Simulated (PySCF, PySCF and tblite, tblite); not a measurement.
# 4,4,4‐trifluorobutan‐2‐one (C4H5F3O): conformers and averaged spectra

Aim: find the conformers of 4,4,4‐trifluorobutan‐2‐one (C4H5F3O) (`CC(=O)CC(F)(F)F`), weigh them, and average their properties.

Computed with tblite 0.8.0 (tight binding) and PySCF 2.14.0 (DFT, with response routines of our own); each step states its level. Atoms count from 0 throughout.

## Step 1: The starting structure

13 atoms, charge 0, multiplicity 1; geometry from: MMFF94s geometry.

Bonds of the start (Å): C0–C1 1.51, C0–H10 1.08, C0–H8 1.09, C0–H9 1.09, C1–C3 1.50, C1–O2 1.25, C3–C4 1.48, C3–H11 1.09, C3–H12 1.11, C4–F5 1.35, C4–F6 1.35, C4–F7 1.36.

## Step 2: GFN2-xTB relaxation, conformer 1

The job: settings as JSON, then the geometry in Å.

```
{"job": {"xc": "GFN2-xTB", "basis": "xTB", "kind": "relax"}, "charge": 0, "multiplicity": 1}
C      1.618800     0.096400    -0.443100
C      0.680000    -0.630700     0.483200
O      1.027900    -1.714600     0.995900
C     -0.636800    -0.001200     0.830500
C     -1.443800     0.228800    -0.393300
F     -1.561800    -0.879600    -1.159500
F     -2.691400     0.637900    -0.080800
F     -0.890500     1.206900    -1.159800
H      1.654300     1.153900    -0.169400
H      1.263100    -0.018400    -1.468200
H      2.616300    -0.315800    -0.357000
H     -0.458600     0.920700     1.384000
H     -1.181900    -0.683900     1.519700
```

Launch:

```
OMP_NUM_THREADS=1 python ens_run.py task.json out
```

This one command runs the whole study; its stages follow in the order run.

Output:

```text
step      E/eV     max force
  0    -799.22579    3.944
  1    -799.27045    4.619
  2    -799.37540    0.837
  3    -799.38650    0.424
  4    -799.39935    0.401
  5    -799.40208    0.232
  6    -799.40446    0.100
  7    -799.40569    0.118
  8    -799.40684    0.125
  9    -799.40772    0.075
 10    -799.40872    0.082
 11    -799.40961    0.104
 12    -799.41022    0.086
 13    -799.41055    0.043
 14    -799.41075    0.037
 15    -799.41075    0.037
 16    -799.41083    0.044
 17    -799.41098    0.026
 18    -799.41103    0.025
 19    -799.41122    0.031
 20    -799.41131    0.030
 21    -799.41140    0.026
 22    -799.41147    0.027
 23    -799.41154    0.021
 24    -799.41158    0.016
 25    -799.41162    0.016
 26    -799.41166    0.022
 27    -799.41172    0.023
 28    -799.41179    0.023
 29    -799.41185    0.025
 30    -799.41192    0.020
 31    -799.41198    0.020
 32    -799.41204    0.021
 33    -799.41211    0.025
 34    -799.41218    0.026
 35    -799.41226    0.023
 36    -799.41233    0.025
 37    -799.41241    0.028
 38    -799.41251    0.029
 39    -799.41269    0.040
 40    -799.41300    0.046
 41    -799.41335    0.051
 42    -799.41357    0.047
 43    -799.41375    0.040
 44    -799.41393    0.040
 45    -799.41409    0.039
 46    -799.41429    0.037
 47    -799.41451    0.042
 48    -799.41473    0.044
 49    -799.41495    0.047
 50    -799.41517    0.036
 51    -799.41531    0.030
 52    -799.41548    0.046
 53    -799.41563    0.043
 54    -799.41593    0.049
 55    -799.41607    0.047
 56    -799.41626    0.029
 57    -799.41635    0.025
 58    -799.41640    0.022
 59    -799.41643    0.017
 60    -799.41647    0.015
 61    -799.41650    0.014
 62    -799.41652    0.014
 63    -799.41654    0.015
 64    -799.41657    0.016
 65    -799.41660    0.022
 66    -799.41666    0.025
 67    -799.41673    0.032
 68    -799.41683    0.037
 69    -799.41695    0.036
 70    -799.41707    0.029
 71    -799.41717    0.028
 72    -799.41724    0.022
 73    -799.41731    0.034
 74    -799.41737    0.036
 75    -799.41744    0.024
 76    -799.41750    0.021
 77    -799.41753    0.015
 78    -799.41757    0.018
 79    -799.41759    0.014
 80    -799.41760    0.006
 81    -799.41761    0.005
 82    -799.41761    0.005
 83    -799.41761    0.004
```

Relaxing gained 0.192 eV and moved the atoms by 0.18 Å on average (rms).

GFN2-xTB relaxation, conformer 2:

The job: settings as JSON, then the geometry in Å.

```
{"job": {"xc": "GFN2-xTB", "basis": "xTB", "kind": "relax"}, "charge": 0, "multiplicity": 1}
C     -1.991700    -0.245200    -0.113300
C     -0.548200    -0.648300     0.029700
O     -0.169900    -1.781200     0.107700
C      0.408500     0.549200     0.072700
C      1.846300     0.140100     0.347000
F      2.640900     1.228700     0.410300
F      1.993100    -0.495300     1.512600
F      2.357200    -0.638400    -0.609200
H     -2.597400    -1.139100    -0.295100
H     -2.117500     0.478300    -0.939500
H     -2.329200     0.240000     0.822900
H      0.098700     1.250400     0.852200
H      0.387600     1.067300    -0.890600
```

Output:

```text
step      E/eV     max force
  0    -799.35349    0.595
  1    -799.36295    0.264
  2    -799.36614    0.164
  3    -799.36655    0.078
  4    -799.36668    0.077
  5    -799.36672    0.043
  6    -799.36675    0.022
  7    -799.36677    0.013
  8    -799.36679    0.017
  9    -799.36681    0.015
 10    -799.36682    0.008
 11    -799.36683    0.007
 12    -799.36684    0.007
 13    -799.36684    0.007
 14    -799.36685    0.006
 15    -799.36686    0.008
 16    -799.36687    0.008
 17    -799.36687    0.007
 18    -799.36688    0.007
 19    -799.36689    0.006
 20    -799.36689    0.005
 21    -799.36689    0.006
 22    -799.36690    0.008
 23    -799.36691    0.008
 24    -799.36692    0.011
 25    -799.36694    0.012
 26    -799.36695    0.012
 27    -799.36697    0.014
 28    -799.36698    0.012
 29    -799.36700    0.010
 30    -799.36701    0.010
 31    -799.36702    0.009
 32    -799.36702    0.010
 33    -799.36703    0.009
 34    -799.36704    0.009
 35    -799.36705    0.010
 36    -799.36706    0.012
 37    -799.36707    0.013
 38    -799.36709    0.012
 39    -799.36711    0.015
 40    -799.36714    0.018
 41    -799.36717    0.019
 42    -799.36721    0.018
 43    -799.36725    0.017
 44    -799.36729    0.016
 45    -799.36731    0.014
 46    -799.36733    0.013
 47    -799.36735    0.011
 48    -799.36737    0.010
 49    -799.36738    0.009
 50    -799.36740    0.013
 51    -799.36741    0.016
 52    -799.36743    0.014
 53    -799.36745    0.009
 54    -799.36746    0.010
 55    -799.36747    0.010
 56    -799.36749    0.016
 57    -799.36752    0.019
 58    -799.36755    0.017
 59    -799.36758    0.016
 60    -799.36762    0.016
 61    -799.36768    0.019
 62    -799.36775    0.023
 63    -799.36781    0.042
 64    -799.36773    0.031
 65    -799.36787    0.018
 66    -799.36789    0.013
 67    -799.36795    0.015
 68    -799.36797    0.018
 69    -799.36798    0.009
 70    -799.36799    0.007
 71    -799.36800    0.006
 72    -799.36800    0.008
 73    -799.36801    0.006
 74    -799.36801    0.004
 75    -799.36801    0.005
 76    -799.36802    0.007
 77    -799.36802    0.008
 78    -799.36803    0.010
 79    -799.36804    0.008
 80    -799.36804    0.009
 81    -799.36805    0.009
 82    -799.36806    0.010
 83    -799.36807    0.012
 84    -799.36809    0.011
 85    -799.36811    0.009
 86    -799.36812    0.010
 87    -799.36814    0.015
 88    -799.36816    0.020
 89    -799.36819    0.019
 90    -799.36822    0.016
 91    -799.36824    0.010
 92    -799.36826    0.008
 93    -799.36827    0.007
 94    -799.36827    0.005
 95    -799.36827    0.004
```

Gain 0.015 eV; displacement 0.13 Å root mean square.

## Step 3: Shieldings, conformer 1: PBE0/pcSseg-1

The job: settings as JSON, then the geometry in Å.

```
{"job": {"xc": "PBE0", "basis": "pcSseg-1", "kind": "nmr", "pop": true}, "charge": 0, "multiplicity": 1}
C      1.576156     0.028405    -0.470597
C      0.764770    -0.645107     0.592335
O      1.147234    -1.577079     1.242274
C     -0.628348    -0.048627     0.847800
C     -1.407701     0.303647    -0.402668
F     -1.402616    -0.678984    -1.314036
F     -2.694050     0.555680    -0.119125
F     -0.940777     1.398985    -1.023785
H      1.561036     1.108540    -0.347466
H      1.153037    -0.202380    -1.447588
H      2.598213    -0.339239    -0.438788
H     -0.515435     0.863664     1.439520
H     -1.215909    -0.767019     1.424394
```

Output:

```text
coarse grid: 11792 points
cycle   1  E = -529.2924905506  dE =  1.296e+00  |g| = 1.154e+00  |ddm| = 3.115e+00
cycle   2  E = -528.7263406843  dE =  5.661e-01  |g| = 2.130e+00  |ddm| = 2.672e+00
cycle   3  E = -529.5175637434  dE = -7.912e-01  |g| = 2.865e-01  |ddm| = 2.143e+00
cycle   4  E = -529.5323890269  dE = -1.483e-02  |g| = 9.377e-02  |ddm| = 2.424e-01
cycle   5  E = -529.5337326516  dE = -1.344e-03  |g| = 2.434e-02  |ddm| = 6.896e-02
cycle   6  E = -529.5338498871  dE = -1.172e-04  |g| = 5.144e-03  |ddm| = 1.767e-02
cycle   7  E = -529.5338547208  dE = -4.834e-06  |g| = 1.033e-03  |ddm| = 4.549e-03
final grid: 117712 points
cycle   8  E = -529.6115599113  dE = -3.530e-05  |g| = 1.282e-02  |ddm| = 2.332e-02
cycle   9  E = -529.6114764194  dE =  8.349e-05  |g| = 2.490e-02  |ddm| = 2.557e-02
cycle  10  E = -529.6115902516  dE = -1.138e-04  |g| = 1.917e-03  |ddm| = 1.827e-02
cycle  11  E = -529.6115909451  dE = -6.936e-07  |g| = 3.000e-04  |ddm| = 1.431e-03
cycle  12  E = -529.6115909552  dE = -1.004e-08  |g| = 1.369e-04  |ddm| = 2.369e-04
cycle  13  E = -529.6115909582  dE = -3.070e-09  |g| = 2.177e-05  |ddm| = 8.502e-05
cycle  14  E = -529.6115909583  dE = -1.069e-10  |g| = 4.104e-06  |ddm| = 2.132e-05
converged SCF energy = -529.6115909583

GIAO shielding tensors (ppm)
atom      isotropic    diamagn.    paramagn.     s11        s22        s33       span
  0 C      155.495     252.976     -97.480    135.692    142.533    188.262     52.570
  1 C      -15.354     248.605    -263.960   -109.970    -36.747    100.655    210.626
  2 O     -365.586     397.685    -763.271   -966.220   -442.198    311.660   1277.879
  3 C      133.236     254.402    -121.166    112.859    130.645    156.204     43.345
  4 C       52.807     241.695    -188.888     51.677     52.330     54.413      2.736
  5 F      254.007     475.464    -221.457    168.501    254.482    339.037    170.536
  6 F      243.150     470.818    -227.668    160.221    234.740    334.487    174.266
  7 F      245.946     475.752    -229.806    160.876    247.718    329.245    168.368
  8 H       29.213      30.592      -1.380     25.482     30.192     31.965      6.482
  9 H       29.046      30.395      -1.349     25.044     30.676     31.417      6.374
 10 H       29.602      28.734       0.868     26.156     27.500     35.152      8.996
 11 H       28.617      30.043      -1.426     26.807     27.234     31.811      5.004
 12 H       28.674      30.245      -1.571     25.000     28.719     32.304      7.303
```

Wall time 22 s (1 thread of Arm Neoverse V2, shared host); peak memory 0.81 GiB.

This run: HOMO -7.85 eV, LUMO -0.90 eV; dipole 1.75 D.

The fields below are evaluated on a grid from the run's orbitals.

Frontier orbitals at PBE0/pcSseg-1, with the share of their density that lies nearest to each atom:

```
orbital  energy (eV)                                  lies on
   HOMO        -7.85  O2 65 %; C0, C3 about 10 % each; C1 7 %
   LUMO        -0.90                         C1 45 %; O2 32 %
```

ELF in a plane through or near 7 of the atoms.

Ten even steps from '0' (0.00) to '9' (1.00):
```
0000000000000000000000000000
0000000000000000000000000000
0000000000000000000000000000
0000000001232000000000000000
0000000135665104897200000000
0000000366765008999700000000
0000000256775239999600000000
0000000013633764895000000000
0000033102521966151035410000
0000599966986766983388720000
0000899992264016734723840000
0000699972253003414688830000
0000156545764015773157620000
0000000113652047873002200000
0000000001220047875100000000
0000000000000014553100000000
0000000000000000000000000000
0000000000000000000000000000
0000000000000000000000000000
0000000000000000000000000000
```
The map spans 10.7 Å across and 8.8 Å up, centred on the molecule. Atoms in the plane (x, y in Å): C0 (-1.6, -0.5), C1 (-0.8, 0.8), C3 (0.7, 0.8), C4 (1.4, -0.5), F6 (2.7, -0.3), H10 (-2.6, -0.3), H12 (1.2, 1.6).

On the surface of density 0.002 e/bohr³ the electrostatic potential runs from -1.39 V near O2 to 1.52 V near H11.

## Step 4: Shieldings, conformer 2: PBE0/pcSseg-1

The job: settings as JSON, then the geometry in Å.

```
{"job": {"xc": "PBE0", "basis": "pcSseg-1", "kind": "nmr", "pop": false}, "charge": 0, "multiplicity": 1}
C     -1.987596    -0.241615    -0.051363
C     -0.542287    -0.651847    -0.042163
O     -0.163643    -1.786903    -0.050487
C      0.419115     0.542030    -0.018907
C      1.831509     0.147774     0.378125
F      2.617884     1.240107     0.468404
F      1.880057    -0.445200     1.575116
F      2.419756    -0.663367    -0.500859
H     -2.612301    -1.093833    -0.302992
H     -2.156869     0.569569    -0.754191
H     -2.259159     0.107884     0.943519
H      0.068091     1.300974     0.682024
H      0.463905     0.980930    -1.018702
```

Output:

```text
coarse grid: 11792 points
cycle   1  E = -529.2943957651  dE =  1.297e+00  |g| = 1.145e+00  |ddm| = 3.146e+00
cycle   2  E = -528.7814308702  dE =  5.130e-01  |g| = 2.059e+00  |ddm| = 2.637e+00
cycle   3  E = -529.5165148299  dE = -7.351e-01  |g| = 2.856e-01  |ddm| = 2.089e+00
cycle   4  E = -529.5313690727  dE = -1.485e-02  |g| = 8.830e-02  |ddm| = 2.409e-01
cycle   5  E = -529.5325732853  dE = -1.204e-03  |g| = 2.383e-02  |ddm| = 7.213e-02
cycle   6  E = -529.5326852734  dE = -1.120e-04  |g| = 4.497e-03  |ddm| = 1.785e-02
cycle   7  E = -529.5326888495  dE = -3.576e-06  |g| = 9.452e-04  |ddm| = 3.671e-03
final grid: 117712 points
cycle   8  E = -529.6105448229  dE = -2.887e-05  |g| = 1.309e-02  |ddm| = 2.250e-02
cycle   9  E = -529.6104577058  dE =  8.712e-05  |g| = 2.543e-02  |ddm| = 2.681e-02
cycle  10  E = -529.6105764095  dE = -1.187e-04  |g| = 1.921e-03  |ddm| = 1.914e-02
cycle  11  E = -529.6105771206  dE = -7.111e-07  |g| = 2.917e-04  |ddm| = 1.405e-03
cycle  12  E = -529.6105771296  dE = -9.033e-09  |g| = 1.399e-04  |ddm| = 2.435e-04
cycle  13  E = -529.6105771327  dE = -3.045e-09  |g| = 1.954e-05  |ddm| = 8.512e-05
cycle  14  E = -529.6105771327  dE = -8.288e-11  |g| = 6.435e-06  |ddm| = 2.280e-05
converged SCF energy = -529.6105771327

GIAO shielding tensors (ppm)
atom      isotropic    diamagn.    paramagn.     s11        s22        s33       span
  0 C      154.522     252.037     -97.515    133.129    137.589    192.849     59.721
  1 C      -14.480     249.080    -263.560   -107.521    -34.435     98.514    206.035
  2 O     -349.092     400.656    -749.748   -960.843   -438.379    351.946   1312.789
  3 C      136.349     256.098    -119.749    117.202    120.388    171.458     54.256
  4 C       53.948     241.096    -187.148     52.582     53.559     55.704      3.121
  5 F      245.203     471.286    -226.082    160.347    230.067    345.196    184.849
  6 F      256.381     473.812    -217.431    176.854    254.776    337.512    160.658
  7 F      251.062     473.214    -222.152    168.674    254.857    329.657    160.983
  8 H       29.611      28.606       1.005     26.235     27.536     35.063      8.828
  9 H       29.526      29.939      -0.413     26.375     29.716     32.487      6.112
 10 H       29.514      29.329       0.186     26.663     28.631     33.248      6.586
 11 H       28.570      31.889      -3.319     25.078     28.382     32.251      7.173
 12 H       28.798      31.056      -2.257     25.644     29.082     31.669      6.025
```

It took 16 s on 1 thread of Arm Neoverse V2, shared host; peak memory 0.81 GiB.

Key values: HOMO -7.85 eV, LUMO -0.86 eV; dipole 4.38 D.

(Continued in part 2 of 3.)
